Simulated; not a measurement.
# Na2Rh: one candidate structure, part 2 of 3

Aim: relax Na2Rh from this start, MoSi2 (C11b) type (I4/mmm, No. 139), and see where it ends.

DFT PBE, scalar-relativistic, plane waves, PAW.

## 3. Rough relaxation on the coarse mesh (candidate A)

Input file input.yaml:

```yaml
crystal:
  lattice:
    - [-1.7471880872, 1.7471880872, 4.2860707763]
    - [1.7471880872, -1.7471880872, 4.2860707763]
    - [1.7471880872, 1.7471880872, -4.2860707763]
  atoms:
    - { symbol: Na, position: [0.665, 0.665, 0.0] }
    - { symbol: Na, position: [0.335, 0.335, 0.0] }
    - { symbol: Rh, position: [0.0, 0.0, 0.0] }
basis:
  ecutwfc: 420
kpoints:
  mp_grid: { grid: [8, 8, 8] }
hamiltonian:
  xc: pbe
scf:
  occupations: { method: gaussian, width: 0.1 }
  lower_state_search: "off"
output:
  forces: true
  stress: true
  eigenvalues: true
relax:
  adjacent_minimum: "off"
  f_tol: 0.04
  max_steps: 70
  cell: { stress_tol: 0.4 }
```

Started as:

```bash
$ dft run input.yaml --threads 1 --pin off --max-ram 2560MiB --backend cpu --events-out ev --progress --plain --runs-dir out
```

Log:

```text
Warning: RAYON_NUM_THREADS=1 ignored (pool sized by the plan → 1); use --threads N
basis.fft_grid_basis auto: the FFT boxes are laid along the combinations [[1, 0, 1], [0, 1, 1], [0, 0, 1]] of the cell's own vectors, 3.494, 3.494 and 4.947 Å long. The dense box has 24×24×36 points. Along the cell's own vectors, as sized, it would have 36×36×36, 2.25 times as many. Of the 16 symmetry operations that the crystal satisfies within crystal.symmetry.tolerance (time reversal apart; of a slab, those that keep its plane) the dense box along the cell's own vectors carries 16, and the one as laid loses 12 of those. basis.fft_grid_basis: typed keeps the cell's own vectors: state it where this run's energies or levels are differenced outside the engine with another run's, or held beside a run that keeps those vectors.
Engine: dft, aarch64-unknown-linux-gnu
Pseudopotentials: kind: paw
Pseudopotential: Na, paw, valence charge 9, recommended cutoff 420 eV (normal), Na.paw
Pseudopotential: Rh, paw, valence charge 17, recommended cutoff 420 eV (normal), Rh.paw
Functional definition: PBE
  parameter kappa = 0.804
  parameter beta = 0.06672455060314922
  exchange = pbe_x(kappa = kappa, mu = beta*pi^2/3)
  correlation = pbe_c(beta = beta)
Crystal: 3 atoms, lattice volume = 52.336 Å³
Basis set: ecut = 420 eV, 1039 PW (Γ), FFT grids on a1+a3, a2+a3, a3, exchange–correlation on 48×48×72 points (8 copies of the dense FFT grid, shifted against one another)
Bands: 22, of which v1, the nominal top of the filled ones, is band 18 counted from 1 (17 counted from 0)
Symmetry: 16 space group operations
Space group: I4/mmm (ITA 139), of the structure as read, at distance tolerance 3.7e-5 Å
k-points: 59 of 512
Non-local potential: Na, projectors of the file, l = 0: 3, l = 1: 2, l = 2: 1
Non-local potential: Rh, projectors of the file, l = 0: 3, l = 1: 2, l = 2: 2, l = 3: 1
PAW form: soft (Blöchl's): semilocal exchange-correlation on the pseudo side does not see the compensation charge
PAW one-centre angular grid: Na, 110 points (default); XC on 64 Gauss nodes
PAW one-centre angular grid: Rh, 590 points (default); XC on 64 Gauss nodes
Initial density: superposition of atomic densities (neutral atoms: chi_scale 0, normalization atom), corrected by the library's trained network
Initial wavefunctions: pseudopotential atomic-orbital guess
Functional: x = pbe(κ = 0.804, μ = 0.2195149727645171), c = pbe(β = 0.06672455060314922)
SCF iter   1: F=—  HF=-9373.984097 eV  |F-HF|=—  |Δ(HF+E_count)|=         —  Δρ=6.90e-3  dr2=2.94e-2  ethr=1.77e-3  ⟨swp⟩=5.2  Hψ=5005  notcnv=0
preconditioner: auto → Kerker (q_TF=auto, 2.551 Å⁻¹)  [metal: Δε(μ)=0.011 eV  Ē_g=17.530 eV  σ=0.100 eV  W_gap=0.06  n_scr=14 (ndim 8)  ℏωp=24.6 eV  f_vac=0.000  D(μ)=2.81/eV (n_scr^D=32)]
SCF iter   2: F=—  HF=-9373.981299 eV  |F-HF|=—  |Δ(HF+E_count)|=   2.80e-3  Δρ=3.45e-3  dr2=9.63e-3  ethr=8.39e-5  ⟨swp⟩=1.1  Hψ=1776  notcnv=0
SCF iter   3: F=—  HF=-9373.979475 eV  |F-HF|=—  |Δ(HF+E_count)|=   1.82e-3  Δρ=8.44e-4  dr2=6.02e-4  ethr=2.75e-5  ⟨swp⟩=1.8  Hψ=1407  notcnv=0
SCF iter   4: F=—  HF=-9373.979394 eV  |F-HF|=—  |Δ(HF+E_count)|=   8.11e-5  Δρ=3.91e-4  dr2=5.26e-5  ethr=1.72e-6  ⟨swp⟩=2.4  Hψ=1796  notcnv=0
SCF iter   5: F=—  HF=-9373.979343 eV  |F-HF|=—  |Δ(HF+E_count)|=   5.03e-5  Δρ=1.26e-4  dr2=1.04e-5  ethr=1.50e-7  ⟨swp⟩=2.3  Hψ=1900  notcnv=0
SCF iter   6: F=—  HF=-9373.979343 eV  |F-HF|=—  |Δ(HF+E_count)|=   7.05e-7  Δρ=5.75e-5  dr2=1.00e-6  ethr=2.98e-8  ⟨swp⟩=2.5  Hψ=2009  notcnv=0
SCF iter   7: F=—  HF=-9373.979343 eV  |F-HF|=—  |Δ(HF+E_count)|=   1.28e-7  Δρ=1.96e-5  dr2=3.44e-7  ethr=2.86e-9  ⟨swp⟩=2.9  Hψ=2394  notcnv=0
SCF iter   8: F=-9373.979342 eV  HF=-9373.979343 eV  |F-HF|=3.30e-8  |Δ(HF+E_count)|=   4.46e-8  Δρ=9.09e-6  dr2=5.10e-8  ethr=2.86e-10  ⟨swp⟩=3.1  Hψ=5014  notcnv=0
SCF 1 converged in 8 iterations: F = -9373.979342 eV  dr2 = 5.10e-8
relax step   1: F+E_penalty+E_count = -9373.97934248 eV  Δ(F+E_penalty+E_count) = +0.000e0 eV  max|allowed force component| = 1.005e-1 eV/Å  Δτ_max = 0.0000 Å  P = +6.913 GPa  Ω = 52.336 Å³  (8 SCF iters, dr2 threshold 1.00e-7 eV, accepted)
Crystal: 3 atoms, lattice volume = 56.950 Å³
Basis set: ecut = 420 eV, 1087 PW (Γ), FFT grids on a1+a3, a2+a3, a3, exchange–correlation on 48×48×72 points (8 copies of the dense FFT grid, shifted against one another)
Initial density: handed on by an earlier stage of this run
Initial wavefunctions: those handed on with the density
iter 1 solved again at ethr=3.27e-4 eV; its pass at ethr=3.10e-3 eV (dr2=1.14e-1 eV) is discarded
SCF iter   1: F=—  HF=-9374.162742 eV  |F-HF|=—  |Δ(HF+E_count)|=         —  Δρ=1.13e-2  dr2=1.18e-1  ethr=3.27e-4  ⟨swp⟩=1.0  Hψ=6651  notcnv=0
preconditioner: auto → Kerker (q_TF=auto, 2.516 Å⁻¹)  [metal: Δε(μ)=0.037 eV  Ē_g=17.194 eV  σ=0.100 eV  W_gap=0.21  n_scr=14 (ndim 8)  ℏωp=23.6 eV  f_vac=0.000  D(μ)=2.72/eV (n_scr^D=32)]
SCF iter   2: F=—  HF=-9374.150750 eV  |F-HF|=—  |Δ(HF+E_count)|=   1.20e-2  Δρ=5.05e-3  dr2=2.92e-2  ethr=3.27e-4  ⟨swp⟩=1.0  Hψ=1298  notcnv=0
SCF iter   3: F=—  HF=-9374.147253 eV  |F-HF|=—  |Δ(HF+E_count)|=   3.50e-3  Δρ=9.69e-4  dr2=1.17e-3  ethr=8.33e-5  ⟨swp⟩=1.6  Hψ=1364  notcnv=0
SCF iter   4: F=—  HF=-9374.147029 eV  |F-HF|=—  |Δ(HF+E_count)|=   2.24e-4  Δρ=3.81e-4  dr2=1.51e-4  ethr=3.35e-6  ⟨swp⟩=2.5  Hψ=1953  notcnv=0
SCF iter   5: F=—  HF=-9374.146968 eV  |F-HF|=—  |Δ(HF+E_count)|=   6.02e-5  Δρ=1.54e-4  dr2=2.16e-5  ethr=4.30e-7  ⟨swp⟩=2.5  Hψ=2193  notcnv=0
SCF iter   6: F=—  HF=-9374.146962 eV  |F-HF|=—  |Δ(HF+E_count)|=   6.33e-6  Δρ=5.81e-5  dr2=2.30e-6  ethr=6.17e-8  ⟨swp⟩=2.1  Hψ=1820  notcnv=0
SCF iter   7: F=-9374.146962 eV  HF=-9374.146962 eV  |F-HF|=1.81e-8  |Δ(HF+E_count)|=   1.85e-7  Δρ=2.04e-5  dr2=1.71e-7  ethr=8.57e-10  ⟨swp⟩=5.1  Hψ=5668  notcnv=0
SCF 2 converged in 7 iterations: F = -9374.146962 eV  dr2 = 1.71e-7
relax step   2: F+E_penalty+E_count = -9374.14696230 eV  Δ(F+E_penalty+E_count) = -1.676e-1 eV  max|allowed force component| = 1.052e-1 eV/Å  Δτ_max = 0.0172 Å  P = +2.551 GPa  Ω = 56.950 Å³  energy of the carried Pulay correction = -7.287e-4 eV  (7 SCF iters, dr2 threshold 3.00e-7 eV, accepted)
Crystal: 3 atoms, lattice volume = 59.907 Å³
Basis set: ecut = 420 eV, 1151 PW (Γ), FFT grids on a1+a3, a2+a3, a3, exchange–correlation on 48×48×72 points (8 copies of the dense FFT grid, shifted against one another)
iter 1 solved again at ethr=2.21e-4 eV; its pass at ethr=3.10e-3 eV (dr2=7.73e-2 eV) is discarded
SCF iter   1: F=—  HF=-9374.222941 eV  |F-HF|=—  |Δ(HF+E_count)|=         —  Δρ=8.68e-3  dr2=7.93e-2  ethr=2.21e-4  ⟨swp⟩=1.0  Hψ=6644  notcnv=0
preconditioner: auto → Kerker (q_TF=auto, 2.495 Å⁻¹)  [metal: Δε(μ)=0.046 eV  Ē_g=5.367 eV  σ=0.100 eV  W_gap=0.25  n_scr=14 (ndim 8)  ℏωp=15.9 eV  f_vac=0.000  D(μ)=2.86/eV (n_scr^D=32)]
SCF iter   2: F=—  HF=-9374.215026 eV  |F-HF|=—  |Δ(HF+E_count)|=   7.91e-3  Δρ=4.18e-3  dr2=2.32e-2  ethr=2.21e-4  ⟨swp⟩=1.0  Hψ=1298  notcnv=0
SCF iter   3: F=—  HF=-9374.211504 eV  |F-HF|=—  |Δ(HF+E_count)|=   3.52e-3  Δρ=8.01e-4  dr2=1.44e-3  ethr=6.61e-5  ⟨swp⟩=1.2  Hψ=1320  notcnv=0
SCF iter   4: F=—  HF=-9374.211132 eV  |F-HF|=—  |Δ(HF+E_count)|=   3.72e-4  Δρ=3.52e-4  dr2=1.35e-4  ethr=4.12e-6  ⟨swp⟩=2.5  Hψ=1853  notcnv=0
SCF iter   5: F=—  HF=-9374.211093 eV  |F-HF|=—  |Δ(HF+E_count)|=   3.89e-5  Δρ=1.67e-4  dr2=1.58e-5  ethr=3.86e-7  ⟨swp⟩=2.1  Hψ=1942  notcnv=0
SCF iter   6: F=—  HF=-9374.211088 eV  |F-HF|=—  |Δ(HF+E_count)|=   4.94e-6  Δρ=4.68e-5  dr2=1.29e-6  ethr=4.52e-8  ⟨swp⟩=2.0  Hψ=2128  notcnv=0
SCF iter   7: F=-9374.211088 eV  HF=-9374.211088 eV  |F-HF|=2.68e-8  |Δ(HF+E_count)|=   6.31e-7  Δρ=2.34e-5  dr2=1.73e-7  ethr=8.57e-10  ⟨swp⟩=5.2  Hψ=5674  notcnv=0
SCF 3 converged in 7 iterations: F = -9374.211088 eV  dr2 = 1.73e-7
relax step   3: F+E_penalty+E_count = -9374.21108838 eV  Δ(F+E_penalty+E_count) = -6.413e-2 eV  max|allowed force component| = 6.181e-2 eV/Å  Δτ_max = 0.0323 Å  P = +0.578 GPa  Ω = 59.907 Å³  energy of the carried Pulay correction = -1.164e-3 eV  (7 SCF iters, dr2 threshold 3.00e-7 eV, accepted)
[... from here on, the SCF cycles and remarks between the steps are left out ...]
relax step   4: F+E_penalty+E_count = -9374.23799972 eV  Δ(F+E_penalty+E_count) = -2.691e-2 eV  max|allowed force component| = 1.462e-2 eV/Å  Δτ_max = 0.0415 Å  P = +0.101 GPa  Ω = 60.805 Å³  energy of the carried Pulay correction = -1.292e-3 eV  (7 SCF iters, dr2 threshold 3.00e-7 eV, accepted)
relax step   5: F+E_penalty+E_count = -9374.23869925 eV  Δ(F+E_penalty+E_count) = -6.995e-4 eV  max|allowed force component| = 8.724e-2 eV/Å  Δτ_max = 0.0083 Å  P = -0.516 GPa  Ω = 61.310 Å³  energy of the carried Pulay correction = -1.363e-3 eV  (6 SCF iters, dr2 threshold 3.00e-7 eV, accepted)
relax step   6: F+E_penalty+E_count = -9374.24112914 eV  Δ(F+E_penalty+E_count) = -2.430e-3 eV  max|allowed force component| = 3.920e-3 eV/Å  Δτ_max = 0.0169 Å  P = -0.078 GPa  Ω = 60.899 Å³  energy of the carried Pulay correction = -1.305e-3 eV  (6 SCF iters, dr2 threshold 3.00e-7 eV, accepted)
relax step   7: F+E_penalty+E_count = -9374.25900758 eV  Δ(F+E_penalty+E_count) = -1.788e-2 eV  max|allowed force component| = 3.299e-3 eV/Å  Δτ_max = 0.0000 Å  P = +0.485 GPa  Ω = 60.899 Å³  stress off target by 1.37e0 GPa  SCF on the basis re-selected at this cell (its energy is not comparable with the rows above)  (8 SCF iters)
relax step   8: F+E_penalty+E_count = -9374.27560996 eV  Δ(F+E_penalty+E_count) = -1.660e-2 eV  max|allowed force component| = 3.783e-2 eV/Å  Δτ_max = 0.0359 Å  P = -0.037 GPa  Ω = 62.768 Å³  energy of the carried Pulay correction = -2.497e-4 eV  (7 SCF iters, dr2 threshold 3.00e-7 eV, accepted)
relax step   9: F+E_penalty+E_count = -9374.29400766 eV  Δ(F+E_penalty+E_count) = -1.840e-2 eV  max|allowed force component| = 4.039e-2 eV/Å  Δτ_max = 0.0204 Å  P = -0.024 GPa  Ω = 63.337 Å³  energy of the carried Pulay correction = -3.069e-4 eV  (6 SCF iters, dr2 threshold 3.00e-7 eV, accepted)
relax step  10: F+E_penalty+E_count = -9374.31442627 eV  Δ(F+E_penalty+E_count) = -2.042e-2 eV  max|allowed force component| = 2.097e-2 eV/Å  Δτ_max = 0.0102 Å  P = +0.060 GPa  Ω = 63.348 Å³  energy of the carried Pulay correction = -2.472e-4 eV  (6 SCF iters, dr2 threshold 3.00e-7 eV, accepted)
relax step  11: F+E_penalty+E_count = -9374.32988904 eV  Δ(F+E_penalty+E_count) = -1.546e-2 eV  max|allowed force component| = 1.169e-2 eV/Å  Δτ_max = 0.0087 Å  P = +0.059 GPa  Ω = 63.186 Å³  energy of the carried Pulay correction = -1.490e-4 eV  (6 SCF iters, dr2 threshold 3.00e-7 eV, accepted)
relax step  12: F+E_penalty+E_count = -9374.33378366 eV  Δ(F+E_penalty+E_count) = -3.895e-3 eV  max|allowed force component| = 4.571e-3 eV/Å  Δτ_max = 0.0029 Å  P = -0.179 GPa  Ω = 63.012 Å³  energy of the carried Pulay correction = -6.114e-5 eV  (6 SCF iters, dr2 threshold 3.00e-7 eV, accepted)
relax step  13: F+E_penalty+E_count = -9374.36276440 eV  Δ(F+E_penalty+E_count) = -2.898e-2 eV  max|allowed force component| = 5.127e-3 eV/Å  Δτ_max = 0.0000 Å  P = +0.608 GPa  Ω = 63.012 Å³  stress off target by 1.91e0 GPa  SCF on the basis re-selected at this cell (its energy is not comparable with the rows above)  (7 SCF iters)
relax step  14: F+E_penalty+E_count = -9374.39231904 eV  Δ(F+E_penalty+E_count) = -2.955e-2 eV  max|allowed force component| = 1.007e-2 eV/Å  Δτ_max = 0.0099 Å  P = +0.714 GPa  Ω = 63.140 Å³  energy of the carried Pulay correction = +3.056e-5 eV  (7 SCF iters, dr2 threshold 3.00e-7 eV, accepted)
relax step  15: F+E_penalty+E_count = -9374.42383399 eV  Δ(F+E_penalty+E_count) = -3.151e-2 eV  max|allowed force component| = 1.333e-2 eV/Å  Δτ_max = 0.0086 Å  P = +0.498 GPa  Ω = 63.714 Å³  energy of the carried Pulay correction = -1.452e-6 eV  (6 SCF iters, dr2 threshold 3.00e-7 eV, accepted)
relax step  16: F+E_penalty+E_count = -9374.45747202 eV  Δ(F+E_penalty+E_count) = -3.364e-2 eV  max|allowed force component| = 4.426e-2 eV/Å  Δτ_max = 0.0039 Å  P = +0.818 GPa  Ω = 63.080 Å³  energy of the carried Pulay correction = +1.327e-4 eV  (7 SCF iters, dr2 threshold 3.00e-7 eV, accepted)
relax step  17: F+E_penalty+E_count = -9374.48823730 eV  Δ(F+E_penalty+E_count) = -3.077e-2 eV  max|allowed force component| = 2.138e-2 eV/Å  Δτ_max = 0.0111 Å  P = +0.407 GPa  Ω = 62.963 Å³  energy of the carried Pulay correction = +1.967e-4 eV  (8 SCF iters, dr2 threshold 3.00e-7 eV, accepted)
relax step  18: F+E_penalty+E_count = -9374.51313360 eV  Δ(F+E_penalty+E_count) = -2.490e-2 eV  max|allowed force component| = 7.055e-2 eV/Å  Δτ_max = 0.0164 Å  P = +0.523 GPa  Ω = 62.820 Å³  energy of the carried Pulay correction = +2.638e-4 eV  (7 SCF iters, dr2 threshold 3.00e-7 eV, accepted)
relax step  19: F+E_penalty+E_count = -9374.53150864 eV  Δ(F+E_penalty+E_count) = -1.838e-2 eV  max|allowed force component| = 4.420e-2 eV/Å  Δτ_max = 0.0346 Å  P = +0.246 GPa  Ω = 61.079 Å³  energy of the carried Pulay correction = +5.559e-4 eV  (9 SCF iters, dr2 threshold 3.00e-7 eV, accepted)
relax step  20: F+E_penalty+E_count = -9374.53294823 eV  Δ(F+E_penalty+E_count) = -1.440e-3 eV  max|allowed force component| = 4.603e-3 eV/Å  Δτ_max = 0.0140 Å  P = -0.171 GPa  Ω = 61.884 Å³  energy of the carried Pulay correction = +4.563e-4 eV  (7 SCF iters, dr2 threshold 3.00e-7 eV, accepted)
relax step  21: F+E_penalty+E_count = -9374.57277868 eV  Δ(F+E_penalty+E_count) = -3.983e-2 eV  max|allowed force component| = 4.426e-3 eV/Å  Δτ_max = 0.0000 Å  P = +0.861 GPa  Ω = 61.884 Å³  stress off target by 2.57e0 GPa  SCF on the basis re-selected at this cell (its energy is not comparable with the rows above)  (8 SCF iters)
relax step  22: F+E_penalty+E_count = -9374.59610696 eV  Δ(F+E_penalty+E_count) = -2.333e-2 eV  max|allowed force component| = 8.496e-3 eV/Å  Δτ_max = 0.0039 Å  P = +0.667 GPa  Ω = 62.153 Å³  energy of the carried Pulay correction = +2.545e-5 eV  (7 SCF iters, dr2 threshold 3.00e-7 eV, accepted)
relax step  23: F+E_penalty+E_count = -9374.60781183 eV  Δ(F+E_penalty+E_count) = -1.170e-2 eV  max|allowed force component| = 6.556e-3 eV/Å  Δτ_max = 0.0146 Å  P = +0.099 GPa  Ω = 63.481 Å³  energy of the carried Pulay correction = -1.094e-4 eV  (8 SCF iters, dr2 threshold 3.00e-7 eV, accepted)
relax step  24: F+E_penalty+E_count = -9374.60885050 eV  Δ(F+E_penalty+E_count) = -1.039e-3 eV  max|allowed force component| = 6.009e-3 eV/Å  Δτ_max = 0.0057 Å  P = +0.149 GPa  Ω = 63.580 Å³  energy of the carried Pulay correction = -9.279e-5 eV  (6 SCF iters, dr2 threshold 3.00e-7 eV, accepted)
Basis set: ecut = 420 eV, 1263 PW (Γ), FFT grids on a1+a3, a2+a3, a3, exchange–correlation on 40×40×120 points (8 copies of the dense FFT grid, shifted against one another)
iter 1 solved again at ethr=6.61e-8 eV; its pass at ethr=3.10e-3 eV (dr2=2.31e-5 eV) is discarded
SCF iter   1: F=—  HF=-9374.606625 eV  |F-HF|=—  |Δ(HF+E_count)|=         —  Δρ=6.71e-4  dr2=9.69e-6  ethr=6.61e-8  ⟨swp⟩=3.0  Hψ=8225  notcnv=0
preconditioner: auto → Kerker (q_TF=auto, 2.470 Å⁻¹)  [metal: Δε(μ)=0.033 eV  Ē_g=5.186 eV  σ=0.100 eV  W_gap=0.19  n_scr=14 (ndim 8)  ℏωp=15.4 eV  f_vac=0.000  D(μ)=3.74/eV (n_scr^D=44)]
SCF iter   2: F=—  HF=-9374.608674 eV  |F-HF|=—  |Δ(HF+E_count)|=   2.05e-3  Δρ=3.41e-4  dr2=2.58e-6  ethr=2.77e-8  ⟨swp⟩=2.1  Hψ=1867  notcnv=0
SCF iter   3: F=—  HF=-9374.609244 eV  |F-HF|=—  |Δ(HF+E_count)|=   5.70e-4  Δρ=1.05e-4  dr2=3.55e-7  ethr=7.37e-9  ⟨swp⟩=2.1  Hψ=1857  notcnv=0
SCF iter   4: F=—  HF=-9374.609302 eV  |F-HF|=—  |Δ(HF+E_count)|=   5.73e-5  Δρ=4.18e-6  dr2=3.17e-8  ethr=1.02e-9  ⟨swp⟩=2.2  Hψ=2092  notcnv=0
SCF iter   5: F=—  HF=-9374.609302 eV  |F-HF|=—  |Δ(HF+E_count)|=   7.30e-9  Δρ=2.35e-6  dr2=2.07e-8  ethr=9.06e-11  ⟨swp⟩=1.0  Hψ=1298  notcnv=0
SCF iter   6: F=—  HF=-9374.609302 eV  |F-HF|=—  |Δ(HF+E_count)|=  7.59e-10  Δρ=1.33e-6  dr2=4.55e-9  ethr=5.92e-11  ⟨swp⟩=1.0  Hψ=1298  notcnv=0
SCF iter   7: F=-9374.609302 eV  HF=-9374.609302 eV  |F-HF|=6.55e-10  |Δ(HF+E_count)|=  4.77e-10  Δρ=5.35e-7  dr2=7.37e-10  ethr=5.49e-12  ⟨swp⟩=3.3  Hψ=3617  notcnv=0
SCF 25 converged in 7 iterations: F = -9374.609302 eV  dr2 = 7.37e-10
relax step  25: F+E_penalty+E_count = -9374.60930156 eV  Δ(F+E_penalty+E_count) = -4.511e-4 eV  max|allowed force component| = 5.842e-3 eV/Å  Δτ_max = 0.0000 Å  P = +0.172 GPa  Ω = 63.580 Å³  stress off target by 1.99e-1 GPa  SCF on the basis re-selected at this cell (its energy is not comparable with the rows above)  (7 SCF iters)
basis re-selected at this cell: Δ(F+E_penalty+E_count) = -4.511e-4 eV, ΔP = +0.024 GPa vs the last step (what re-selecting the basis moved, of the pressure what is left beyond the Pulay correction that the steps carried, after the strain that the cell walked since its last selection, with what the two solves' SCF thresholds leave and, on support functions, any second-order correction that the steps lacked; it is no measure of the basis error at this ecutwfc). The dense FFT grid was sized anew with the basis: this SCF ran on 20×20×60 points, the steps before it on 20×20×54, so part of this shift can come from that change (see relax.cell in the input reference). This SCF's stress stands 1.99e-1 GPa from its target on what of the cell is left free (relax.cell.stress_tol is 4.00e-1 GPa) and its largest allowed force component is 5.84e-3 eV/Å (relax.f_tol is 4.00e-2 eV/Å): within both
SCF converged after 7 iterations
Free energy (F): -9374.609302 eV
Harris-Foulkes:  -9374.609302 eV  (|F-HF|=6.55e-10)
Internal energy: -9374.590614 eV  (E = F + TS)
E sigma→0 (E₀):  -9374.599958 eV
Entropy (-TS):   -0.018688 eV (-6.229 meV/atom)
Fermi energy:    7.215864 eV
--- Per-component energies (eV) ---
  E_band       = -693.091329
  E_kinetic    = 815.237678
  E_local      = -5944.132644  (includes V_loc(G=0)·N_el)
  E_nonlocal   = 589.559202
  E_hartree    = 2288.026268
  E_xc         = -298.429577
  E_vxc        = -376.710647  (∫ρ·V_xc dr)
  E_paw        = -4114.748176  (= ΣΔE_a)
  E_vpaw       = -353.096614  (= ΣTr[D̂ρ^β])
  E_aug_tail   = 0.000833  (compensation charges beyond the density's cutoff)
  E_ewald      = -2710.104197
  E_smearing   = -0.018688  (= −TS)
  E_closure    = 0.000000  (closes the sum)
  Σ components = -9374.609302   (vs F -9374.609302, Δ=0.00e0)
--- Forces (eV/Å), atoms counted from 1 ---
  atom   1  Na    -0.00000000     0.00000000     0.00584232
  atom   2  Na     0.00000000     0.00000000    -0.00584232
  atom   3  Rh    -0.00000000     0.00000000     0.00000000
  max |Σ_I F_I| component: 1.73e-18 eV/Å
--- Stress (GPa, compression-positive) ---
        0.199075      -0.000000       0.000000
       -0.000000       0.199075      -0.000000
        0.000000       0.000000       0.118732
  P = ⅓ Tr σ = 0.1723 GPa (1.723 kbar)
--- Band table (eV; the first three rows and the last of 59) ---
  k-point 0: bands = ["-70.2092", "-45.1783", "-45.1780", "-38.1034", "-38.1034", "-37.9199", "-17.0724", "-17.0524", "-17.0133", "-17.0133", "-17.0120", "-17.0120", "2.4690", "4.2208", "4.3115", "5.7785", "6.2553", "7.0678", "7.0678", "7.6793", "12.4167", "14.5151"]
  k-point 1: bands = ["-70.2037", "-45.1720", "-45.1716", "-38.1341", "-38.1326", "-37.9136", "-17.0612", "-17.0495", "-17.0485", "-17.0437", "-17.0436", "-17.0420", "3.1502", "4.6092", "4.7864", "5.6793", "6.5772", "6.7901", "7.2824", "7.5296", "13.1852", "14.8856"]
  k-point 2: bands = ["-70.1907", "-45.1567", "-45.1564", "-38.2057", "-38.2027", "-37.8983", "-17.1277", "-17.1258", "-17.1168", "-17.1144", "-17.0352", "-17.0259", "4.7223", "5.4497", "5.6409", "5.7325", "6.1639", "6.7147", "7.9034", "9.0427", "15.0672", "15.0753"]
  k-point 58: bands = ["-70.2092", "-45.1785", "-45.1778", "-38.1034", "-38.1034", "-37.9199", "-17.0678", "-17.0570", "-17.0131", "-17.0131", "-17.0122", "-17.0122", "2.6459", "4.0725", "4.2208", "4.8787", "7.0678", "7.0678", "7.6793", "8.3061", "10.0263", "17.0159"]
--- Relaxed structure (21 steps of the walk, 21 accepted, 4 SCFs on fresh bases) ---
  F+E_penalty+E_count = -9374.60930156 eV   max|allowed force component| = 5.842e-3 eV/Å   (the final SCF, on the basis selected at the relaxed cell)
  cell:  # Å, volume = 63.5805 Å³
    - [-1.4212940122037754, 1.4212940122037754, 7.868571347785201]
    - [1.4212940122037754, -1.4212940122037754, 7.868571347785201]
    - [1.4212940122037754, 1.4212940122037754, -7.868571347785201]
  atoms:
    - { symbol: Na, position: [0.6406156821141082, 0.6406156821141082, 1.5344419192238916e-36] }
    - { symbol: Na, position: [0.3593843178858917, 0.3593843178858917, -5.322760255157975e-35] }
    - { symbol: Rh, position: [4.38463073459523e-19, 4.384630734595231e-19, 6.268628305275183e-35] }
```

It took 1.7 min on 1 thread of Arm Neoverse V1, shared host; peak memory 0.37 GiB.

Relaxation path:

| step | E - E(step 1) (eV/cell) | largest force component (eV/Å) | pressure (GPa) | volume (Å³) |
| --- | --- | --- | --- | --- |
| 1 | 0.0000 | 0.1005 | 6.91 | 52.34 |
| 2 | -0.1676 | 0.1052 | 2.55 | 56.95 |
| 3 | -0.2317 | 0.0618 | 0.58 | 59.91 |
| 4 | -0.2587 | 0.0146 | 0.10 | 60.80 |
| 5 | -0.2594 | 0.0872 | -0.52 | 61.31 |
| 6 | -0.2618 | 0.0039 | -0.08 | 60.90 |
| 7 | -0.2797 | 0.0033 | 0.48 | 60.90 |
| 8 | -0.2963 | 0.0378 | -0.04 | 62.77 |
| 9 | -0.3147 | 0.0404 | -0.02 | 63.34 |
| 10 | -0.3351 | 0.0210 | 0.06 | 63.35 |
| 11 | -0.3505 | 0.0117 | 0.06 | 63.19 |
| 12 | -0.3544 | 0.0046 | -0.18 | 63.01 |
| 13 | -0.3834 | 0.0051 | 0.61 | 63.01 |
| 14 | -0.4130 | 0.0101 | 0.71 | 63.14 |
| 15 | -0.4445 | 0.0133 | 0.50 | 63.71 |
| 16 | -0.4781 | 0.0443 | 0.82 | 63.08 |
| 17 | -0.5089 | 0.0214 | 0.41 | 62.96 |
| 18 | -0.5338 | 0.0705 | 0.52 | 62.82 |
| 19 | -0.5522 | 0.0442 | 0.25 | 61.08 |
| 20 | -0.5536 | 0.0046 | -0.17 | 61.88 |
| 21 | -0.5934 | 0.0044 | 0.86 | 61.88 |
| 22 | -0.6168 | 0.0085 | 0.67 | 62.15 |
| 23 | -0.6285 | 0.0066 | 0.10 | 63.48 |
| 24 | -0.6295 | 0.0060 | 0.15 | 63.58 |
| 25 | -0.6300 | 0.0058 | 0.17 | 63.58 |

Step 1 is the start. Steps 7, 13, 21, 25 each repeat the geometry before them on a plane-wave basis chosen anew, so the energy can jump there without any move.

Lengths and angles in the start's conventional setting:

|  | before | after | change |
| --- | --- | --- | --- |
| a (Å) | 3.494 | 2.843 | -18.7 % |
| b (Å) | 3.494 | 2.843 | -18.7 % |
| c (Å) | 8.572 | 15.737 | +83.6 % |
| volume (Å³/atom) | 17.45 | 21.19 | +21.5 % |
| shortest distance (Å) | 2.829 | 2.843 | +0.5 % |
| space group (0.01 Å) | I4/mmm | I4/mmm | same |

The run keeps the 16 symmetry operations of the start, so it could not have lowered the symmetry.

[end of part 2 of 3]
